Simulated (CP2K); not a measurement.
# A workflow on CH5ClSSn (SMILES C[S][SnH2][Cl]), part 3 of 3

CP2K 2026.2.

## Step 4: A band of images between two shapes at GFN1-xTB (band type CI-NEB, end cart set, images 5, spring 0.05 Eh/bohr^2) (run 3)

start.xyz reads:

```xyz
9

C      7.228382     9.936928     6.747900
S      8.605377     8.897302     7.287381
Sn     7.536954     7.285198     8.625344
Cl     5.988193     6.072450     7.372088
H      6.510500     9.368565     6.162150
H      6.725052    10.402135     7.591772
H      7.668814    10.710604     6.122698
H      8.670700     6.174973     9.145396
H      6.613840     7.888683     9.884582
```

end.xyz reads:

```xyz
9

C      9.253005    10.052427     7.641860
S      8.534530     9.126293     6.265690
Sn     7.618121     7.278523     7.411026
Cl     5.977190     6.416492     6.015418
H      8.527435    10.224924     8.432689
H     10.122811     9.543583     8.050176
H      9.560574    11.009521     7.226250
H      8.659490     5.990479     7.663452
H      6.839979     7.693936     8.836110
```

gas.inp reads:

```
&GLOBAL
   PROJECT gas
   RUN_TYPE BAND
   PRINT_LEVEL LOW
&END GLOBAL

&FORCE_EVAL
   METHOD Quickstep
   &DFT
      CHARGE 0
      MULTIPLICITY 1
      &QS
         METHOD XTB
         EPS_DEFAULT 1.0E-10
         &XTB
            GFN_TYPE 1
            CHECK_ATOMIC_CHARGES F
         &END XTB
      &END QS
      &POISSON
         PERIODIC NONE
         POISSON_SOLVER ANALYTIC
      &END POISSON
      &SCF
         SCF_GUESS ATOMIC
         EPS_SCF 1.0E-07
         MAX_SCF 100
         ADDED_MOS 2
         &DIAGONALIZATION
            ALGORITHM STANDARD
         &END DIAGONALIZATION
         &MIXING
            METHOD BROYDEN_MIXING
            ALPHA 0.4
            NBUFFER 8
         &END MIXING
         &SMEAR ON
            METHOD FERMI_DIRAC
            ELECTRONIC_TEMPERATURE [K] 300
         &END SMEAR
      &END SCF
      &PRINT
         &MULLIKEN OFF
         &END MULLIKEN
         &HIRSHFELD OFF
         &END HIRSHFELD
      &END PRINT
   &END DFT
   &SUBSYS
      &CELL
         ABC [angstrom] 16.1 17 15.9
         PERIODIC NONE
      &END CELL
      &TOPOLOGY
         COORD_FILE_NAME start.xyz
         COORD_FILE_FORMAT XYZ
      &END TOPOLOGY
   &END SUBSYS
&END FORCE_EVAL

&MOTION
   &BAND
      BAND_TYPE CI-NEB
      NUMBER_OF_REPLICA 5
      K_SPRING 0.05
      ROTATE_FRAMES T
      ALIGN_FRAMES T
      &CONVERGENCE_CONTROL
         MAX_FORCE 0.001
         RMS_FORCE 0.0007
         MAX_DR 0.005
         RMS_DR 0.003
      &END CONVERGENCE_CONTROL
      &CI_NEB
         NSTEPS_IT 5
      &END CI_NEB
      &OPTIMIZE_BAND
         OPT_TYPE DIIS
         &DIIS
            MAX_STEPS 100
            N_DIIS 3
            NO_LS T
            STEPSIZE 1.0
            MAX_STEPSIZE 2.0
         &END DIIS
      &END OPTIMIZE_BAND
      &REPLICA
         COORD_FILE_NAME start.xyz
      &END REPLICA
      &REPLICA
         COORD_FILE_NAME end.xyz
      &END REPLICA
      &PROGRAM_RUN_INFO
         INITIAL_CONFIGURATION_INFO T
      &END PROGRAM_RUN_INFO
      &CONVERGENCE_INFO ON
      &END CONVERGENCE_INFO
   &END BAND
   &PRINT
      &RESTART OFF
      &END RESTART
      &RESTART_HISTORY OFF
      &END RESTART_HISTORY
   &END PRINT
&END MOTION
```

Command:

```console
$ OMP_NUM_THREADS=1 cp2k.psmp -i gas.inp -o gas.out
```

The program printed:

```text
CP2K| version string:                                       CP2K version 2026.2
 CP2K| Input file name                                                   gas.inp

 GLOBAL| Basis set file name                                           BASIS_SET
 GLOBAL| Potential file name                                           POTENTIAL
 GLOBAL| Coordinate file name                                          start.xyz
 GLOBAL| Method name                                                        CP2K
 GLOBAL| Project name                                                        gas
 GLOBAL| Run type                                                           BAND
 GLOBAL| FFT library                                                       FFTW3
 GLOBAL| Diagonalization library                                       ScaLAPACK
 GLOBAL| Global print level                                                  LOW
 GLOBAL| Total number of message passing processes                             1
 GLOBAL| Number of threads for this process                                    1
 GLOBAL| CPU model name                          AMD EPYC 7R43 64-Core Processor

 GENERATE|  Preliminary Number of Bonds generated:                             0
 GENERATE|  Achieved consistency in connectivity generation.

 TOTAL NUMBERS AND MAXIMUM NUMBERS

  Total number of            - Atomic kinds:                                   5
                             - Atoms:                                          9
                             - Shell sets:                                    21
                             - Shells:                                        21
                             - Primitive Cartesian functions:                146
                             - Cartesian basis functions:                     44
                             - Spherical basis functions:                     41

  Maximum angular momentum of the orbital basis functions:                     2

 SCF PARAMETERS         Density guess:                                    ATOMIC
                        --------------------------------------------------------
                        max_scf:                                             100
                        max_scf_history:                                       0
                        max_diis:                                              4
                        --------------------------------------------------------
                        eps_scf:                                        1.00E-07
                        eps_scf_history:                                0.00E+00
                        eps_diis:                                       1.00E-01
                        eps_eigval:                                     1.00E-05
                        --------------------------------------------------------
                        level_shift [a.u.]:                             0.000000
                        added MOs                                         2    0
                        --------------------------------------------------------
                        Mixing method:                            BROYDEN_MIXING
                                                charge density mixing in g-space
                        --------------------------------------------------------
                        Smear method:                                FERMI_DIRAC
                        Electronic temperature [K]:                        300.0
                        Electronic temperature [a.u.]:                  9.50E-04
                        Accuracy threshold:                             1.00E-10
                        --------------------------------------------------------
                        No outer SCF
 NEB| Replica_env Setup. START
  (   0 :    0,   0)
 NEB| Replica_env Setup. END

 *******************************************************************************
 *******************************************************************************
 **                                                                           **
 **  ########     ###    ##    ## ########    Nudged Elastic Band Method      **
 **  ##     ##   ## ##   ###   ## ##     ##   String Method                   **
 **  ##     ##  ##   ##  ####  ## ##     ##                                   **
 **  ########  ##     ## ## ## ## ##     ##   Number of Images :            5 **
 **  ##     ## ######### ##  #### ##     ##   Number of Replicas:           1 **
 **  ##     ## ##     ## ##   ### ##     ##   Number of Procs/Rep:          1 **
 **  ########  ##     ## ##    ## ########                                    **
 **                                           T. Laino  2009 - 2015           **
 *******************************************************************************
 *******************************************************************************

 NEB| Building initial set of coordinates. START
 NEB| The number of replica in the input is different from the number
 NEB| of replica requested for NEB. More Replica will be interpolated.
 NEB| Therefore the possibly provided velocities will not be read.

 NEB|***************************************************************************
 NEB| Geometry for Replica Nr. 1 in Angstrom
 NEB|          C         7.228382000    9.936928000    6.747900000
 NEB|          S         8.605377000    8.897302000    7.287381000
 NEB|         Sn         7.536954000    7.285198000    8.625344000
[... 5 lines of this table left out ...]
 NEB|          H         6.613840000    7.888683000    9.884582000
 NEB|***************************************************************************

[... 64 lines left out ...]
 BAND TOTAL ENERGY [au]        =                              -75.82491068220267
[... 10 lines left out ...]
 BAND TOTAL ENERGY [au]        =                              -76.26377501139707
[... 16 lines left out ...]
 BAND TOTAL ENERGY [au]        =                              -76.38126796331613
[... 16 lines left out ...]
 BAND TOTAL ENERGY [au]        =                              -76.40247804610109
[... 8 lines left out ...]
 *******************************************************************************
 BAND TYPE                     =                                          CI-NEB
 BAND TYPE OPTIMIZATION        =                                            DIIS
 STEP NUMBER                   =                                               4
 NUMBER OF NEB REPLICA         =                                               5
 DISTANCES REP =        2.200917        2.166298        2.168545        2.201261
 ENERGIES [au] =      -15.288587      -15.283939      -15.276060      -15.282370
                      -15.287089
 BAND TOTAL ENERGY [au]        =                              -76.41800163085261
 *******************************************************************************
 *******************************************************************************
 RMS DISPLACEMENT              =      0.0137228248     [    0.0030000000 ] ( NO)
 MAX DISPLACEMENT              =      0.0618323133     [    0.0050000000 ] ( NO)
 RMS FORCE                     =      0.0064724025     [    0.0007000000 ] ( NO)
 MAX FORCE                     =      0.0370180732     [    0.0010000000 ] ( NO)
 *******************************************************************************

 *******************************************************************************
 BAND TYPE                     =                                          CI-NEB
 BAND TYPE OPTIMIZATION        =                                            DIIS
 STEP NUMBER                   =                                               5
 NUMBER OF NEB REPLICA         =                                               5
 DISTANCES REP =        2.209515        2.168828        2.171680        2.209834
 ENERGIES [au] =      -15.288587      -15.285548      -15.281408      -15.284004
                      -15.287089
 BAND TOTAL ENERGY [au]        =                              -76.42657684106102
 *******************************************************************************
 *******************************************************************************
 RMS DISPLACEMENT              =      0.0149665257     [    0.0030000000 ] ( NO)
 MAX DISPLACEMENT              =      0.0803101617     [    0.0050000000 ] ( NO)
 RMS FORCE                     =      0.0035098098     [    0.0007000000 ] ( NO)
 MAX FORCE                     =      0.0139122439     [    0.0010000000 ] ( NO)
 *******************************************************************************

 *******************************************************************************
 BAND TYPE                     =                                          CI-NEB
 BAND TYPE OPTIMIZATION        =                                            DIIS
 STEP NUMBER                   =                                               6
 NUMBER OF NEB REPLICA         =                                               5
 DISTANCES REP =        2.207477        2.169157        2.172143        2.207854
 ENERGIES [au] =      -15.288587      -15.285851      -15.282305      -15.284321
                      -15.287089
 BAND TOTAL ENERGY [au]        =                              -76.42811134443728
 *******************************************************************************
 *******************************************************************************
 RMS DISPLACEMENT              =      0.0042597530     [    0.0030000000 ] ( NO)
 MAX DISPLACEMENT              =      0.0218741578     [    0.0050000000 ] ( NO)
 RMS FORCE                     =      0.0030098866     [    0.0007000000 ] ( NO)
 MAX FORCE                     =      0.0147248210     [    0.0010000000 ] ( NO)
 *******************************************************************************

 *******************************************************************************
 BAND TYPE                     =                                          CI-NEB
 BAND TYPE OPTIMIZATION        =                                            DIIS
 STEP NUMBER                   =                                               7
 NUMBER OF NEB REPLICA         =                                               5
 DISTANCES REP =        2.209869        2.178771        2.178921        2.210500
 ENERGIES [au] =      -15.288587      -15.286743      -15.284237      -15.285257
                      -15.287089
 BAND TOTAL ENERGY [au]        =                              -76.43188184603095
 *******************************************************************************
 *******************************************************************************
 RMS DISPLACEMENT              =      0.0132129019     [    0.0030000000 ] ( NO)
 MAX DISPLACEMENT              =      0.0627412231     [    0.0050000000 ] ( NO)
 RMS FORCE                     =      0.0020446304     [    0.0007000000 ] ( NO)
 MAX FORCE                     =      0.0091972774     [    0.0010000000 ] ( NO)
 *******************************************************************************

 *******************************************************************************
 BAND TYPE                     =                                          CI-NEB
 BAND TYPE OPTIMIZATION        =                                              SD
 STEP NUMBER                   =                                               8
 NUMBER OF NEB REPLICA         =                                               5
 DISTANCES REP =        2.208618        2.182323        2.180220        2.209198
 ENERGIES [au] =      -15.288587      -15.286842      -15.284532      -15.285364
                      -15.287089
 BAND TOTAL ENERGY [au]        =                              -76.43238903145718
 *******************************************************************************
 *******************************************************************************
 RMS DISPLACEMENT              =      0.0020446304     [    0.0030000000 ] (YES)
 MAX DISPLACEMENT              =      0.0091972774     [    0.0050000000 ] ( NO)
 RMS FORCE                     =      0.0016951545     [    0.0007000000 ] ( NO)
 MAX FORCE                     =      0.0063901732     [    0.0010000000 ] ( NO)
 *******************************************************************************

 *******************************************************************************
 BAND TYPE                     =                                          CI-NEB
 BAND TYPE OPTIMIZATION        =                                              SD
 STEP NUMBER                   =                                               9
 NUMBER OF NEB REPLICA         =                                               5
 DISTANCES REP =        2.207718        2.185834        2.181287        2.208142
 ENERGIES [au] =      -15.288587      -15.286928      -15.284723      -15.285457
                      -15.287089
 BAND TOTAL ENERGY [au]        =                              -76.43276283135141
 *******************************************************************************
 *******************************************************************************
 RMS DISPLACEMENT              =      0.0016951545     [    0.0030000000 ] (YES)
 MAX DISPLACEMENT              =      0.0063901732     [    0.0050000000 ] ( NO)
 RMS FORCE                     =      0.0015606759     [    0.0007000000 ] ( NO)
 MAX FORCE                     =      0.0058121898     [    0.0010000000 ] ( NO)
 *******************************************************************************

 *******************************************************************************
 BAND TYPE                     =                                          CI-NEB
```

It took 8.4 s on 1 thread of AMD EPYC 7R43 (Zen 3), shared host; peak memory 0.2 GiB.

The program broke off before the end.

## Step 5: What came out

This closing draws on all 3 parts.

| quantity | value |
| --- | --- |
| run 1, GFN1-xTB: total energy at the end | -15.28859 Eh |
| run 1, GFN1-xTB: dipole moment (from atomic charges alone) | 2.23 D |
| run 1, GFN1-xTB: dispersion energy | -9.59 kJ/mol |
| run 2, GFN1-xTB: total energy at the end | -15.28709 Eh |
| run 2, GFN1-xTB: dipole moment (from atomic charges alone) | 3.13 D |
| run 2, GFN1-xTB: dispersion energy | -9.22 kJ/mol |
| run 3, GFN1-xTB | no result (stopped) |

What this shows: The dipole (run 1, GFN1-xTB) comes from point charges on the atoms alone, without atomic dipoles, so it is partial. The optimisation (run 1, GFN1-xTB) took 45 steps and changed the energy by -0.066 eV. The dipole (run 2, GFN1-xTB) comes from point charges on the atoms alone, without atomic dipoles, so it is partial. The optimisation (run 2, GFN1-xTB) took 15 steps and changed the energy by -0.065 eV. 1 of the 3 runs did not end normally.
